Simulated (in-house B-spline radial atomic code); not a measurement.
**Mc⁸⁺: excited configurations in jj coupling**

How much energy does it take to promote electrons of Mc⁸⁺ to other shells? Each configuration is solved by itself and compared with the reference.

Program: in-house B-spline radial atomic code version 1. Level of theory: Dirac-Hartree-Fock, average of configuration, Fermi nucleus, basis-set limit. These are calculated values, not measurements, unless marked.

## 1. What is computed

* element: moscovium (Z = 115)
* charge: +8
* electrons: 107
* configuration: 1s2 2s2 2p6 3s2 3p6 3d10 4s2 4p6 4d10 4f14 5s2 5p6 5d10 5f14 6s2 6p6 6d-4 6d+1 7s2
* Hamiltonian: Dirac-Coulomb
* nucleus: Fermi, rms radius 6.104 fm

In configurations, a minus sign after the shell means j = l − 1/2 and a plus sign j = l + 1/2; the count of electrons follows.

The configuration is taken from the isoelectronic series, and need not be the lowest at this charge.

Input settings:

```ini
Z = 115
electrons = 107.0
configuration = 1s2 2s2 2p6 3s2 3p6 3d10 4s2 4p6 4d10 4f14 5s2 5p6 5d10 5f14 6s2 6p6 6d-4 6d+1 7s2
hamiltonian = dirac
method = hf
spin_polarised = False
nucleus = fermi
rms_radius = 6.103572572549927
mass_number = 290
atomic_mass = 290.196235
speed_of_light = 137.035999084
```

This reference run was done before. Its total energy is -50931.869206 hartree, and its levels are (the highest eight at most):

```tsv
orbital	occupation	energy (eV)	<r> (bohr)
6s1/2	2	-307.47	0.8618
6p1/2	2	-260.60	0.9117
5f5/2	6	-244.41	0.6466
5f7/2	8	-235.58	0.6585
6p3/2	4	-192.96	1.098
6d3/2	4	-134.73	1.272
6d5/2	1	-127.84	1.334
7s1/2	2	-112.77	1.726
```

## 2. Configuration 1s2 2s2 2p6 3s2 3p6 3d10 4s2 4p6 4d10 4f14 5s2 5p6 5d10 5f14 6s2 6p6 6d-2 6d+2 6f+1 7s2

Input settings:

```ini
Z = 115
electrons = 107.0
configuration = 1s2 2s2 2p6 3s2 3p6 3d10 4s2 4p6 4d10 4f14 5s2 5p6 5d10 5f14 6s2 6p6 6d-2 6d+2 6f+1 7s2
hamiltonian = dirac
method = hf
spin_polarised = False
nucleus = fermi
rms_radius = 6.103572572549927
mass_number = 290
atomic_mass = 290.196235
speed_of_light = 137.035999084
```

Main fields of the result record, rounded:

```text
{
  "status": "converged",
  "iterations": 10,
  "energy [hartree]": {"total": -50929.4004157, "kinetic": 74996.1791614, "nuclear": -142713.3795, "coulomb": 17493.3913766, "exact_exchange": -705.591453365},
  "breit [hartree]": {"gaunt": 98.71831, "retardation": -9.877395, "frequency_dependence": -2.863766},
  "qed [hartree]": {"uehling": -38.02248, "wichmann_kroll": 2.432837},
  "recoil [hartree]": 0.04437346,
  "orbitals [hartree, bohr; first row names the columns]": [
    ["name", "occ", "eps", "<r>"],
    ["1s1/2", 2.0, -7612.1609, 0.0093173],
    ["2s1/2", 2.0, -1580.0719, 0.038162],
    ["2p1/2", 2.0, -1541.227, 0.029335],
    ["2p3/2", 4.0, -1076.1738, 0.043263],
    ["3s1/2", 2.0, -433.63595, 0.10166],
    ["3p1/2", 2.0, -414.33083, 0.093689],
    ["3p3/2", 4.0, -300.6152, 0.11843],
    ["3d3/2", 4.0, -270.23848, 0.10091],
    ["3d5/2", 6.0, -251.60934, 0.10752],
    ["4s1/2", 2.0, -130.9749, 0.21834],
    ["4p1/2", 2.0, -121.3503, 0.21358],
    ["4p3/2", 4.0, -88.382641, 0.25758],
    ["4d3/2", 4.0, -73.361505, 0.24884],
    ["4d5/2", 6.0, -68.174709, 0.26043],
    ["4f5/2", 6.0, -48.54077, 0.23948],
    ["4f7/2", 8.0, -47.021328, 0.24483],
    ["5s1/2", 2.0, -39.083644, 0.43234],
    ["5p1/2", 2.0, -34.631481, 0.4384],
    ["5p3/2", 4.0, -25.082942, 0.52221],
    ["5d3/2", 4.0, -18.505619, 0.54949],
    ["5d5/2", 6.0, -17.145914, 0.57377],
    ["5f5/2", 6.0, -9.1680308, 0.64414],
    ["5f7/2", 8.0, -8.8656735, 0.65778],
    ["6s1/2", 2.0, -11.470959, 0.8592],
    ["6p1/2", 2.0, -9.6670429, 0.90433],
    ["6p3/2", 4.0, -7.2669257, 1.0935],
    ["6d3/2", 2.0, -5.0648501, 1.2592],
    ["6d5/2", 2.0, -4.8432331, 1.3211],
    ["6f7/2", 1.0, -2.6946747, 1.9004],
    ["7s1/2", 2.0, -4.2213331, 1.7089]
  ],
  "sum_r [bohr^k]": {"-1": 1242.167, "1": 47.0655, "2": 41.72167},
  "energy_minus_base [hartree]": 2.46879051
}
```

It took 1.4 s on 1 thread, shared host.

energy_minus_base is the energy less that of the reference run.

Radial density 4πr²n(r) and radial functions P(r) = rR(r):

```tsv
r (bohr)	4πr²n	6d5/2	6f7/2
0.00131	112.0	0.0000	0.0000
0.00206	156.9	0.0002	0.0000
0.00322	197.9	0.0006	0.0000
0.00504	216.8	0.0019	0.0000
0.00790	200.9	0.0064	0.0001
0.0124	177.6	0.0198	0.0004
0.0194	202.8	0.0552	0.0020
0.0304	234.0	0.1326	0.0089
0.0476	197.1	0.2455	0.0333
0.0746	231.3	0.2745	0.0997
0.117	195.9	0.0011	0.2106
0.183	184.6	-0.3755	0.2418
0.287	121.5	-0.0448	-0.0170
0.450	80.44	0.5675	-0.3697
0.705	50.45	-0.0970	-0.1825
1.10	18.68	-1.0093	0.4810
1.73	5.338	-0.7054	0.8375
2.71	0.5234	-0.1325	0.4808
4.25	0.006360	-0.0043	0.0747
6.65	2.524e-06	0.0000	0.0016
```

On the record's full grid the radial density has clear maxima near r = 0.0050, 0.030, 0.093, 0.18 bohr.

## 3. Run with 1s2 2s2 2p6 3s2 3p6 3d10 4s2 4p6 4d10 4f14 5s2 5p6 5d10 5f-5 5f+8 6s2 6p6 6d-4 6d+1 7s2 9p+1

Input settings:

```ini
Z = 115
electrons = 107.0
configuration = 1s2 2s2 2p6 3s2 3p6 3d10 4s2 4p6 4d10 4f14 5s2 5p6 5d10 5f-5 5f+8 6s2 6p6 6d-4 6d+1 7s2 9p+1
hamiltonian = dirac
method = hf
spin_polarised = False
nucleus = fermi
rms_radius = 6.103572572549927
mass_number = 290
atomic_mass = 290.196235
speed_of_light = 137.035999084
```

Results of the run:

```text
{
  "status": "converged",
  "iterations": 10,
  "energy [hartree]": {"total": -50924.316253, "kinetic": 74994.0569797, "nuclear": -142637.120247, "coulomb": 17423.4205716, "exact_exchange": -704.673557292},
  "breit [hartree]": {"gaunt": 98.73427, "retardation": -9.879755, "frequency_dependence": -2.86451},
  "qed [hartree]": {"uehling": -38.02387, "wichmann_kroll": 2.432923},
  "recoil [hartree]": 0.04437761,
  "orbitals [hartree, bohr; first row names the columns]": [
    ["name", "occ", "eps", "<r>"],
    ["1s1/2", 2.0, -7612.8358, 0.0093174],
    ["2s1/2", 2.0, -1580.7801, 0.038163],
    ["2p1/2", 2.0, -1541.9299, 0.029336],
    ["2p3/2", 4.0, -1076.8851, 0.043264],
    ["3s1/2", 2.0, -434.3901, 0.10166],
    ["3p1/2", 2.0, -415.07707, 0.093689],
    ["3p3/2", 4.0, -301.37128, 0.11843],
    ["3d3/2", 4.0, -270.98285, 0.1009],
    ["3d5/2", 6.0, -252.36515, 0.10753],
    ["4s1/2", 2.0, -131.715, 0.21832],
    ["4p1/2", 2.0, -122.09349, 0.21355],
    ["4p3/2", 4.0, -89.112494, 0.25754],
    ["4d3/2", 4.0, -74.099769, 0.24874],
    ["4d5/2", 6.0, -68.901026, 0.26038],
    ["4f5/2", 6.0, -49.259571, 0.23968],
    ["4f7/2", 8.0, -47.758335, 0.24473],
    ["5s1/2", 2.0, -39.772312, 0.43181],
    ["5p1/2", 2.0, -35.30868, 0.43755],
    ["5p3/2", 4.0, -25.730168, 0.52102],
    ["5d3/2", 4.0, -19.088046, 0.54658],
    ["5d5/2", 6.0, -17.768039, 0.57161],
    ["5f5/2", 5.0, -9.7640833, 0.63953],
    ["5f7/2", 8.0, -9.4558542, 0.65091],
    ["6s1/2", 2.0, -11.983883, 0.85381],
    ["6p1/2", 2.0, -10.227687, 0.90158],
    ["6p3/2", 4.0, -7.667565, 1.0796],
    ["6d3/2", 4.0, -5.4544708, 1.2388],
    ["6d5/2", 1.0, -5.189049, 1.2947],
    ["7s1/2", 2.0, -4.5179519, 1.6749],
    ["9p3/2", 1.0, -1.2523705, 5.3609]
  ],
  "sum_r [bohr^k]": {"-1": 1241.504, "1": 50.72046, "2": 69.72959},
  "energy_minus_base [hartree]": 7.55295326
}
```

Run time: 1.5 s. Hardware: 1 thread, shared host.

## 4. 1s2 2s2 2p6 3s2 3p6 3d10 4s2 4p6 4d10 4f14 5s2 5p6 5d10 5f14 5g+1 6s2 6p6 6d-1 6d+3 7s2

Input settings:

```ini
Z = 115
electrons = 107.0
configuration = 1s2 2s2 2p6 3s2 3p6 3d10 4s2 4p6 4d10 4f14 5s2 5p6 5d10 5f14 5g+1 6s2 6p6 6d-1 6d+3 7s2
hamiltonian = dirac
method = hf
spin_polarised = False
nucleus = fermi
rms_radius = 6.103572572549927
mass_number = 290
atomic_mass = 290.196235
speed_of_light = 137.035999084
```

Results of the run:

```text
{
  "status": "converged",
  "iterations": 10,
  "energy [hartree]": {"total": -50928.3953141, "kinetic": 74994.7393648, "nuclear": -142712.642398, "coulomb": 17495.1450061, "exact_exchange": -705.637287552},
  "breit [hartree]": {"gaunt": 98.71316, "retardation": -9.877007, "frequency_dependence": -2.863909},
  "qed [hartree]": {"uehling": -38.0226, "wichmann_kroll": 2.432845},
  "recoil [hartree]": 0.04437033,
  "orbitals [hartree, bohr; first row names the columns]": [
    ["name", "occ", "eps", "<r>"],
    ["1s1/2", 2.0, -7612.1682, 0.0093173],
    ["2s1/2", 2.0, -1580.0777, 0.038162],
    ["2p1/2", 2.0, -1541.2306, 0.029335],
    ["2p3/2", 4.0, -1076.1815, 0.043263],
    ["3s1/2", 2.0, -433.63472, 0.10165],
    ["3p1/2", 2.0, -414.32979, 0.093688],
    ["3p3/2", 4.0, -300.6118, 0.11843],
    ["3d3/2", 4.0, -270.23388, 0.10091],
    ["3d5/2", 6.0, -251.60844, 0.10752],
    ["4s1/2", 2.0, -130.95891, 0.21834],
    ["4p1/2", 2.0, -121.33116, 0.21357],
    ["4p3/2", 4.0, -88.363793, 0.25757],
    ["4d3/2", 4.0, -73.336553, 0.24883],
    ["4d5/2", 6.0, -68.15871, 0.26039],
    ["4f5/2", 6.0, -48.521541, 0.23944],
    ["4f7/2", 8.0, -47.004406, 0.24481],
    ["5s1/2", 2.0, -39.052337, 0.43232],
    ["5p1/2", 2.0, -34.590682, 0.43844],
    ["5p3/2", 4.0, -25.054579, 0.52219],
    ["5d3/2", 4.0, -18.461988, 0.54964],
    ["5d5/2", 6.0, -17.123389, 0.57386],
    ["5f5/2", 6.0, -9.1305582, 0.64371],
    ["5f7/2", 8.0, -8.8475594, 0.6592],
    ["5g9/2", 1.0, -1.9197491, 1.8392],
    ["6s1/2", 2.0, -11.44438, 0.85973],
    ["6p1/2", 2.0, -9.5999718, 0.903],
    ["6p3/2", 4.0, -7.2770797, 1.0954],
    ["6d3/2", 1.0, -5.0464605, 1.2622],
    ["6d5/2", 3.0, -4.8301971, 1.3217],
    ["7s1/2", 2.0, -4.2189013, 1.7108]
  ],
  "sum_r [bohr^k]": {"-1": 1242.16, "1": 47.08953, "2": 42.08491},
  "energy_minus_base [hartree]": 3.47389214
}
```

It took 1.4 s on 1 thread, shared host.

## 5. Configuration 1s2 2s2 2p6 3s2 3p6 3d10 4s2 4p6 4d10 4f14 5s2 5p6 5d10 5f14 6s2 6p6 6d-3 6d+2 7s2

Input settings:

```ini
Z = 115
electrons = 107.0
configuration = 1s2 2s2 2p6 3s2 3p6 3d10 4s2 4p6 4d10 4f14 5s2 5p6 5d10 5f14 6s2 6p6 6d-3 6d+2 7s2
hamiltonian = dirac
method = hf
spin_polarised = False
nucleus = fermi
rms_radius = 6.103572572549927
mass_number = 290
atomic_mass = 290.196235
speed_of_light = 137.035999084
```

Results of the run:

```text
{
  "status": "converged",
  "iterations": 10,
  "energy [hartree]": {"total": -50931.636184, "kinetic": 74998.3510035, "nuclear": -142736.734514, "coulomb": 17513.0982648, "exact_exchange": -706.350938616},
  "breit [hartree]": {"gaunt": 98.72358, "retardation": -9.878002, "frequency_dependence": -2.863635},
  "qed [hartree]": {"uehling": -38.02181, "wichmann_kroll": 2.432795},
  "recoil [hartree]": 0.04437171,
  "orbitals [hartree, bohr; first row names the columns]": [
    ["name", "occ", "eps", "<r>"],
    ["1s1/2", 2.0, -7611.9525, 0.0093173],
    ["2s1/2", 2.0, -1579.8649, 0.038162],
    ["2p1/2", 2.0, -1541.0207, 0.029335],
    ["2p3/2", 4.0, -1075.967, 0.043264],
    ["3s1/2", 2.0, -433.44217, 0.10166],
    ["3p1/2", 2.0, -414.13708, 0.09369],
    ["3p3/2", 4.0, -300.42226, 0.11843],
    ["3d3/2", 4.0, -270.04786, 0.10091],
    ["3d5/2", 6.0, -251.41419, 0.10753],
    ["4s1/2", 2.0, -130.78662, 0.21835],
    ["4p1/2", 2.0, -121.16482, 0.21358],
    ["4p3/2", 4.0, -88.19441, 0.25759],
    ["4d3/2", 4.0, -73.178694, 0.24883],
    ["4d5/2", 6.0, -67.986044, 0.26043],
    ["4f5/2", 6.0, -48.354979, 0.23949],
    ["4f7/2", 8.0, -46.832074, 0.24484],
    ["5s1/2", 2.0, -38.901187, 0.43235],
    ["5p1/2", 2.0, -34.456839, 0.43836],
    ["5p3/2", 4.0, -24.898956, 0.52228],
    ["5d3/2", 4.0, -18.334275, 0.54949],
    ["5d5/2", 6.0, -16.961498, 0.574],
    ["5f5/2", 6.0, -8.9963713, 0.64571],
    ["5f7/2", 8.0, -8.683389, 0.65879],
    ["6s1/2", 2.0, -11.315668, 0.86152],
    ["6p1/2", 2.0, -9.551135, 0.90917],
    ["6p3/2", 4.0, -7.1324797, 1.0985],
    ["6d3/2", 3.0, -4.9548631, 1.2706],
    ["6d5/2", 2.0, -4.7136683, 1.3318],
    ["7s1/2", 2.0, -4.1519813, 1.724]
  ],
  "sum_r [bohr^k]": {"-1": 1242.37, "1": 46.56368, "2": 39.84514},
  "energy_minus_base [hartree]": 0.233022272
}
```

Wall time 1.3 s (1 thread, shared host).

## 6. Energies above the reference

| net move | configuration | energy above the reference (eV) | largest <r> (bohr) |
| --- | --- | --- | --- |
| 6d3/2 → 6d5/2 | 1s2 2s2 2p6 3s2 3p6 3d10 4s2 4p6 4d10 4f14 5s2 5p6 5d10 5f14 6s2 6p6 6d-3 6d+2 7s2 | 6.341 | 1.72 |
| 2×6d3/2 → 6d5/2, 6f7/2 | 1s2 2s2 2p6 3s2 3p6 3d10 4s2 4p6 4d10 4f14 5s2 5p6 5d10 5f14 6s2 6p6 6d-2 6d+2 6f+1 7s2 | 67.179 | 1.90 |
| 3×6d3/2 → 5g9/2, 2×6d5/2 | 1s2 2s2 2p6 3s2 3p6 3d10 4s2 4p6 4d10 4f14 5s2 5p6 5d10 5f14 5g+1 6s2 6p6 6d-1 6d+3 7s2 | 94.529 | 1.84 |
| 5f5/2 → 9p3/2 | 1s2 2s2 2p6 3s2 3p6 3d10 4s2 4p6 4d10 4f14 5s2 5p6 5d10 5f-5 5f+8 6s2 6p6 6d-4 6d+1 7s2 9p+1 | 205.53 | 5.36 |

At the bottom stands 6d3/2 → 6d5/2 (6.341 eV), at the top 5f5/2 → 9p3/2 (205.53 eV). Koopmans' estimate of the ionisation threshold is 112.77 eV; 1 configuration exceeds it by over 2 % and could autoionise. These are averages over configurations, without correlation, not spectroscopic levels.
